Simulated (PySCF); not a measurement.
# CH₇Ge₂N: magnetic properties

Aim: compute the magnetic properties of CH₇Ge₂N (`C=[N][GeH2][GeH3]`).

Programs: PySCF 2.14.0, with routines of our own; each step states its level. All values are computed. Atoms count from 0.

## 1. The system as given

11 atoms, charge 0, multiplicity 1; geometry from: GFN2-xTB.

## 2. Magnetic properties: GIAO PBE/pcSseg-1

The job: settings as JSON, then the geometry in Å.

```
{"job": {"kind": "mag", "xc": "PBE", "basis": "pcSseg-1", "isotopologues": 4}, "charge": 0, "multiplicity": 1}
C     -2.019208     0.538485     0.569170
N     -1.753805    -0.397143    -0.216036
Ge    -0.085684    -0.928801    -0.772676
Ge     1.771937     0.292178     0.131666
H     -3.057147     0.753600     0.814445
H     -1.274164     1.186541     1.051802
H     -0.203011    -0.851479    -2.273016
H     -0.080762    -2.398682    -0.441668
H      1.534162     0.805038     1.525987
H      3.030510    -0.509067     0.245471
H      2.142595     1.512001    -0.661109
```

With the program's defaults for keys left out, this is: GIAO PBE/pcSseg-1 magnetisability, rotational g tensor and spin-rotation constants, non-relativistic, gas phase.

Command:

```sh
$ OMP_NUM_THREADS=1 python excited_run.py task.json out
```

This one command runs all jobs of the session in turn.

Standard output:

```text
coarse grid: 42440 points
cycle   1  E = -4249.6897337431  dE = -1.031e+00  |g| = 1.546e+00  |ddm| = 3.229e+00
cycle   2  E = -4249.2142254303  dE =  4.755e-01  |g| = 2.149e+00  |ddm| = 2.473e+00
cycle   3  E = -4249.7047199002  dE = -4.905e-01  |g| = 8.025e-01  |ddm| = 2.439e+00
cycle   4  E = -4249.8444132061  dE = -1.397e-01  |g| = 1.738e-01  |ddm| = 6.286e-01
cycle   5  E = -4249.8476377204  dE = -3.225e-03  |g| = 1.089e-01  |ddm| = 2.742e-01
cycle   6  E = -4249.8510873958  dE = -3.450e-03  |g| = 1.649e-02  |ddm| = 1.097e-01
cycle   7  E = -4249.8511443232  dE = -5.693e-05  |g| = 4.002e-03  |ddm| = 2.155e-02
cycle   8  E = -4249.8511493109  dE = -4.988e-06  |g| = 1.118e-03  |ddm| = 5.949e-03
final grid: 85880 points
cycle   9  E = -4249.8510920927  dE =  1.461e-07  |g| = 1.647e-03  |ddm| = 1.997e-03
cycle  10  E = -4249.8510907135  dE =  1.379e-06  |g| = 3.187e-03  |ddm| = 3.153e-03
cycle  11  E = -4249.8510922491  dE = -1.536e-06  |g| = 9.431e-04  |ddm| = 2.682e-03
cycle  12  E = -4249.8510924358  dE = -1.868e-07  |g| = 5.498e-05  |ddm| = 6.747e-04
cycle  13  E = -4249.8510924366  dE = -7.894e-10  |g| = 7.530e-06  |ddm| = 6.370e-05
converged SCF energy = -4249.8510924366

Magnetisability tensor (1e-30 J/T^2)
    -1140.99      -17.07      -14.31
      -17.07    -1095.80      123.65
      -14.31      123.65    -1130.39
isotropic -1122.39   principal values   -1237.95  -1144.16   -985.07
isotropic susceptibility -67.592 1e-6 cm^3/mol

Inertial axes            a          b          c
rot. const./GHz      4.8045     1.4667     1.1533
chi total           -68.712    -59.533    -74.531
chi diamagnetic    -351.200   -832.021  -1044.179
chi paramagnetic    282.488    772.488    969.647
quadrupole/D A       -6.278      6.071      0.207
g nuclear            0.5964     0.5083     0.5165
g electronic        -0.6376    -0.5323    -0.5253
g total             -0.0412    -0.0239    -0.0088

Spin-rotation constants (kHz, H = +C I.J)
atom  isotope        aa         bb         cc
  1    14N        1.183      0.551      0.017
  4     1H        0.205     -0.024     -0.105
  5     1H        0.242     -0.029     -0.110
  6     1H       -0.421     -0.056     -0.003
  7     1H       -0.424     -0.054     -0.003
  8     1H       -0.424     -0.007     -0.079
  9     1H       -0.165     -0.083     -0.094
 10     1H       -0.361     -0.139      0.002
  0    13C*       2.432      0.605      0.237
  2   73Ge*      -1.271     -0.399     -0.380
  3   73Ge*      -1.103     -0.346     -0.251
* in the singly substituted isotopologue

Isotopologues: g along a, b, c
2H    at 4,5,6,7,8,9,10    -0.0335    -0.0219    -0.0080
13C   at 0                 -0.0402    -0.0236    -0.0087
15N   at 1                 -0.0411    -0.0236    -0.0087
2H    at 4                 -0.0394    -0.0232    -0.0085
```

Wall time 25 s (1 thread of Arm Neoverse V1, shared host); peak memory 0.61 GiB.

In short:

```
              quantity                      value
       magnetisability           -1122·10⁻³⁰ J/T²
  molar susceptibility         -67.6·10⁻⁶ cm³/mol
rotational g (a, b, c)  -0.0412, -0.0239, -0.0088
```

## 3. Magnetic properties: common gauge origin PBE/6-311G**

Settings changed since step 2:

```diff
@@ -1,2 +1,2 @@
-{"job": {"kind": "mag", "xc": "PBE", "basis": "pcSseg-1", "isotopologues": 4}, "charge": 0, "multiplicity": 1}
+{"job": {"kind": "mag", "xc": "PBE", "basis": "6-311G**", "gauge": [0, 0, 0]}, "charge": 0, "multiplicity": 1}
 C     -2.019208     0.538485     0.569170
```

Level: common gauge origin PBE/6-311G** magnetisability, rotational g tensor and spin-rotation constants, non-relativistic, gas phase.

Standard output:

```text
coarse grid: 42440 points
cycle   1  E = -4250.0355292757  dE = -3.501e+00  |g| = 2.696e+00  |ddm| = 2.638e+00
cycle   2  E = -4249.4851279686  dE =  5.504e-01  |g| = 2.606e+00  |ddm| = 2.254e+00
cycle   3  E = -4249.8613442778  dE = -3.762e-01  |g| = 1.405e+00  |ddm| = 2.495e+00
cycle   4  E = -4250.1348697456  dE = -2.735e-01  |g| = 6.965e-01  |ddm| = 1.216e+00
cycle   5  E = -4250.2214233289  dE = -8.655e-02  |g| = 1.917e-01  |ddm| = 5.417e-01
cycle   6  E = -4250.2295129078  dE = -8.090e-03  |g| = 6.036e-02  |ddm| = 1.647e-01
cycle   7  E = -4250.2305828794  dE = -1.070e-03  |g| = 9.179e-03  |ddm| = 6.885e-02
cycle   8  E = -4250.2306030651  dE = -2.019e-05  |g| = 2.918e-03  |ddm| = 1.273e-02
cycle   9  E = -4250.2306049779  dE = -1.913e-06  |g| = 6.574e-04  |ddm| = 2.738e-03
final grid: 85880 points
cycle  10  E = -4250.2306380299  dE =  3.334e-08  |g| = 9.388e-04  |ddm| = 1.570e-03
cycle  11  E = -4250.2306377576  dE =  2.723e-07  |g| = 1.556e-03  |ddm| = 1.908e-03
cycle  12  E = -4250.2306381092  dE = -3.516e-07  |g| = 4.185e-04  |ddm| = 1.449e-03
cycle  13  E = -4250.2306381466  dE = -3.733e-08  |g| = 4.133e-05  |ddm| = 2.787e-04
cycle  14  E = -4250.2306381471  dE = -4.893e-10  |g| = 1.361e-05  |ddm| = 4.690e-05
converged SCF energy = -4250.2306381471

Magnetisability tensor (1e-30 J/T^2)
    -3332.53     1411.75      929.51
     1411.75    -6380.81      845.05
      929.51      845.05    -6827.77
isotropic -5513.70   principal values   -7484.54  -6596.15  -2460.42
isotropic susceptibility -332.043 1e-6 cm^3/mol

Inertial axes            a          b          c
rot. const./GHz      4.8045     1.4667     1.1533
chi total          -156.466   -388.938   -450.724
chi diamagnetic    -350.585   -831.338  -1043.654
chi paramagnetic    194.119    442.399    592.930
quadrupole/D A       -6.290      5.942      0.348
g nuclear            0.5964     0.5083     0.5165
g electronic        -0.4381    -0.3048    -0.3212
g total              0.1582     0.2035     0.1953

Spin-rotation constants (kHz, H = +C I.J)
atom  isotope        aa         bb         cc
  1    14N        1.020      0.576      0.014
  4     1H        0.395      0.164      0.036
  5     1H        0.165     -0.547     -0.496
  6     1H        0.879     -0.179      0.217
  7     1H        0.902     -0.181      0.224
  8     1H        0.062     -0.072      0.006
  9     1H       -0.765      0.943      0.579
 10     1H       -0.382      0.318      0.360
  0    13C*       2.292      0.565      0.168
  2   73Ge*      -1.241     -0.369     -0.351
  3   73Ge*      -1.067     -0.328     -0.235
* in the singly substituted isotopologue
```

Wall time 18 s (1 thread of Arm Neoverse V1, shared host); peak memory 0.6 GiB.

It converged, yet the result is unsound: a common gauge origin replaces GIAOs, so the magnetic properties depend on where the origin lies.

## 4. Magnetic properties: GIAO X3LYP/pcSseg-1

Settings changed since step 3:

```diff
@@ -1,2 +1,2 @@
-{"job": {"kind": "mag", "xc": "PBE", "basis": "6-311G**", "gauge": [0, 0, 0]}, "charge": 0, "multiplicity": 1}
+{"job": {"kind": "mag", "xc": "X3LYP", "basis": "pcSseg-1", "scf": {"aux": "def2-universal-jkfit"}}, "charge": 0, "multiplicity": 1}
 C     -2.019208     0.538485     0.569170
```

Method: GIAO X3LYP/pcSseg-1 magnetisability, rotational g tensor and spin-rotation constants, non-relativistic, gas phase.

Standard output:

```text
final grid: 85880 points
cycle   1  E = -4250.3385366191  dE = -1.068e+00  |g| = 1.284e+00  |ddm| = 3.157e+00
cycle   2  E = -4250.1770962281  dE =  1.614e-01  |g| = 1.491e+00  |ddm| = 1.503e+00
cycle   3  E = -4250.4166001079  dE = -2.395e-01  |g| = 4.038e-01  |ddm| = 1.272e+00
cycle   4  E = -4250.4499882800  dE = -3.339e-02  |g| = 1.045e-01  |ddm| = 3.282e-01
cycle   5  E = -4250.4516773848  dE = -1.689e-03  |g| = 2.228e-02  |ddm| = 8.899e-02
cycle   6  E = -4250.4518074818  dE = -1.301e-04  |g| = 5.321e-03  |ddm| = 2.513e-02
cycle   7  E = -4250.4518138125  dE = -6.331e-06  |g| = 1.097e-03  |ddm| = 5.195e-03
cycle   8  E = -4250.4518141419  dE = -3.294e-07  |g| = 2.993e-04  |ddm| = 1.575e-03
cycle   9  E = -4250.4518141520  dE = -1.009e-08  |g| = 7.918e-05  |ddm| = 2.394e-04
cycle  10  E = -4250.4518141530  dE = -1.028e-09  |g| = 1.674e-05  |ddm| = 7.789e-05
cycle  11  E = -4250.4518141531  dE = -7.549e-11  |g| = 3.078e-06  |ddm| = 2.164e-05
converged SCF energy = -4250.4518141531

Magnetisability tensor (1e-30 J/T^2)
    -1136.08      -12.89      -12.40
      -12.89    -1094.35      120.06
      -12.40      120.06    -1129.07
isotropic -1119.83   principal values   -1233.03  -1138.23   -988.24
isotropic susceptibility -67.438 1e-6 cm^3/mol

Inertial axes            a          b          c
rot. const./GHz      4.8045     1.4667     1.1533
chi total           -68.297    -59.774    -74.243
chi diamagnetic    -351.606   -833.004  -1045.069
chi paramagnetic    283.309    773.231    970.826
quadrupole/D A       -6.878      6.450      0.428
g nuclear            0.5964     0.5083     0.5165
g electronic        -0.6395    -0.5328    -0.5260
g total             -0.0431    -0.0244    -0.0095

Spin-rotation constants (kHz, H = +C I.J)
atom  isotope        aa         bb         cc
  1    14N        1.216      0.572      0.013
  4     1H        0.202     -0.029     -0.105
  5     1H        0.235     -0.034     -0.112
  6     1H       -0.424     -0.058     -0.005
  7     1H       -0.428     -0.056     -0.005
  8     1H       -0.428     -0.008     -0.080
  9     1H       -0.166     -0.085     -0.094
 10     1H       -0.364     -0.140      0.001
  0    13C*       2.496      0.591      0.235
  2   73Ge*      -1.248     -0.390     -0.371
  3   73Ge*      -1.088     -0.341     -0.250
* in the singly substituted isotopologue
```

Wall time 19 s (1 thread of Arm Neoverse V1, shared host); peak memory 0.74 GiB.

From this job:

```
              quantity                      value
       magnetisability           -1120·10⁻³⁰ J/T²
  molar susceptibility         -67.4·10⁻⁶ cm³/mol
rotational g (a, b, c)  -0.0431, -0.0244, -0.0095
```

## 5. Magnetic properties: common gauge origin KT3/cc-pVDZ

The job: settings as JSON, then the geometry in Å.

```
{"job": {"kind": "mag", "xc": "KT3", "basis": "cc-pVDZ", "gauge": [2, 0, 0], "scf": {"max_cycle": 92}}, "charge": 0, "multiplicity": 1}
C     -1.068161     0.284859     0.301091
N     -0.927763    -0.210089    -0.114283
Ge    -0.045327    -0.491336    -0.408746
Ge     0.937355     0.154562     0.069651
H     -1.617231     0.398654     0.430841
H     -0.674033     0.627680     0.556403
H     -0.107393    -0.450432    -1.202425
H     -0.042723    -1.268903    -0.233642
H      0.811572     0.425865     0.807247
H      1.603140    -0.269296     0.129854
H      1.133433     0.799849    -0.349727
```

Method: common gauge origin KT3/cc-pVDZ magnetisability, rotational g tensor and spin-rotation constants, non-relativistic, gas phase.

Standard output:

```text
final grid: 85880 points
cycle   1  E = -4257.1235310592  dE =  1.746e+01  |g| = 2.003e+00  |ddm| = 4.540e+01
cycle   2  E = -4253.0076300547  dE =  4.116e+00  |g| = 4.422e+00  |ddm| = 1.508e+02
cycle   3  E = -4257.7970120947  dE = -4.789e+00  |g| = 5.210e-01  |ddm| = 1.552e+02
cycle   4  E = -4257.8305503560  dE = -3.354e-02  |g| = 4.355e-01  |ddm| = 1.046e+01
cycle   5  E = -4257.8650297249  dE = -3.448e-02  |g| = 7.781e-02  |ddm| = 3.609e+00
cycle   6  E = -4257.8665769776  dE = -1.547e-03  |g| = 1.992e-02  |ddm| = 8.049e-01
cycle   7  E = -4257.8666656664  dE = -8.869e-05  |g| = 5.800e-03  |ddm| = 3.887e-01
cycle   8  E = -4257.8666724443  dE = -6.778e-06  |g| = 8.715e-04  |ddm| = 8.311e-02
cycle   9  E = -4257.8666725500  dE = -1.056e-07  |g| = 2.130e-04  |ddm| = 8.404e-03
cycle  10  E = -4257.8666725591  dE = -9.162e-09  |g| = 5.142e-05  |ddm| = 1.981e-03
cycle  11  E = -4257.8666725598  dE = -6.421e-10  |g| = 7.793e-06  |ddm| = 5.532e-04
converged SCF energy = -4257.8666725598

Magnetisability tensor (1e-30 J/T^2)
    -1580.19      534.66      457.67
      534.66   -16107.08       58.06
      457.67       58.06   -16197.54
isotropic -11294.94   principal values  -16228.61 -16110.07  -1546.13
isotropic susceptibility -680.197 1e-6 cm^3/mol

Inertial axes            a          b          c
rot. const./GHz     17.1688     5.2411     4.1211
chi total          -145.629   -920.371   -974.591
chi diamagnetic    -153.760   -285.312   -350.219
chi paramagnetic      8.131   -635.059   -624.372
quadrupole/D A       -1.492     -3.134      4.626
g nuclear            0.5964     0.5083     0.5165
g electronic        -0.0656     1.5637     1.2088
g total              0.5308     2.0720     1.7254

Spin-rotation constants (kHz, H = +C I.J)
atom  isotope        aa         bb         cc
  1    14N        2.961      3.936      0.932
  4     1H       15.092     13.126      9.668
  5     1H       17.901     -1.499      1.370
  6     1H      -17.418     11.457      5.004
  7     1H      -27.405      8.406      4.942
  8     1H       27.353    -10.582      0.626
  9     1H      -30.624    -25.644    -25.936
 10     1H        7.519    -16.435    -10.368
  0    13C*       9.929      3.930      2.286
  2   73Ge*      -0.706     -1.497     -1.572
  3   73Ge*      -2.724      0.004      0.198
* in the singly substituted isotopologue
```

Run time: 14 s. Hardware: 1 thread of Arm Neoverse V1, shared host; peak memory 0.47 GiB.

It converged, yet the result is unsound: all coordinates were scaled by 0.529, as when Å and bohr are mixed up; a common gauge origin replaces GIAOs, so the magnetic properties depend on where the origin lies.

## 6. Magnetic properties side by side

```
              level  ξ (10⁻³⁰ J/T²)     g(a)     g(b)  gap (eV)  functions  time
  GIAO PBE/pcSseg-1           -1122  -0.0412  -0.0239      3.80        151  25 s
GIAO X3LYP/pcSseg-1           -1120  -0.0431  -0.0244      5.96        151  19 s
```

## 7. Results

| quantity | value |
| --- | --- |
| magnetisability (step 2, GIAO PBE/pcSseg-1) | -1122·10⁻³⁰ J/T² |
| molar susceptibility (step 2, GIAO PBE/pcSseg-1) | -67.6·10⁻⁶ cm³/mol |
| rotational g (a, b, c) (step 2, GIAO PBE/pcSseg-1) | -0.0412, -0.0239, -0.0088 |
| magnetisability over the levels | -1122 to -1120·10⁻³⁰ J/T² |
| runs | 0 failed, 2 ended on unsound input |

What this shows: Steps that list no spin-orbit terms leave them out, which matters at and beside the heavy atoms. The magnetisability spreads by 0.2 % over 2 levels of like cost. Two levels can agree by chance, so this spread shows no convergence. Vibrational averaging and real surroundings are missing from these values.
